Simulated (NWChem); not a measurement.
A series in which one site is exchanged, each optimised at PBE0/def2-SVP with NWChem, gas phase unless a solvent is named. This build's default masses of Se (78.918 u) and Br (79.917 u) are each other's, which moves their modes by up to 0.6 %. For some, no frequency run checked for a minimum. def2 effective core potentials on I; no spin-orbit coupling.

A: C/C=C\Cl (C3H5Cl; site = Cl)
B: C/C=C\Br (C$_{3}$H$_{5}$Br; site = Br)
C: C/C=C\F (C₃H₅F; site = F)
D: C(=C/C)/I (C3H5I; site = I)

| quantity | A | B | C | D |
|---|---|---|---|---|
| orbital gap (eV), PBE0/def2-SVP | 7.32 | 7.14 | 7.88 | (withheld) |
| vertical ionisation energy, ΔSCF, CAM-B3LYP/def2-SVP (eV) | 9.38 | 9.26 | 9.62 | (withheld) |
| static polarisability, CAM-B3LYP/def2-SVPD (bohr³) | 52.7 | 60.1 | 39.6 | (withheld) |
| lowest singlet excitation, CAM-B3LYP/def2-SVPD, TDA (eV) | 6.72 | 5.92 | 6.81 | (withheld) |

Some entries are withheld; supply them.


- orbital gap (eV), PBE0/def2-SVP, D: 6.47
- vertical ionisation energy, ΔSCF, CAM-B3LYP/def2-SVP (eV), D: 8.96
- static polarisability, CAM-B3LYP/def2-SVPD (bohr³), D: 73.3
- lowest singlet excitation, CAM-B3LYP/def2-SVPD, TDA (eV), D: 4.87
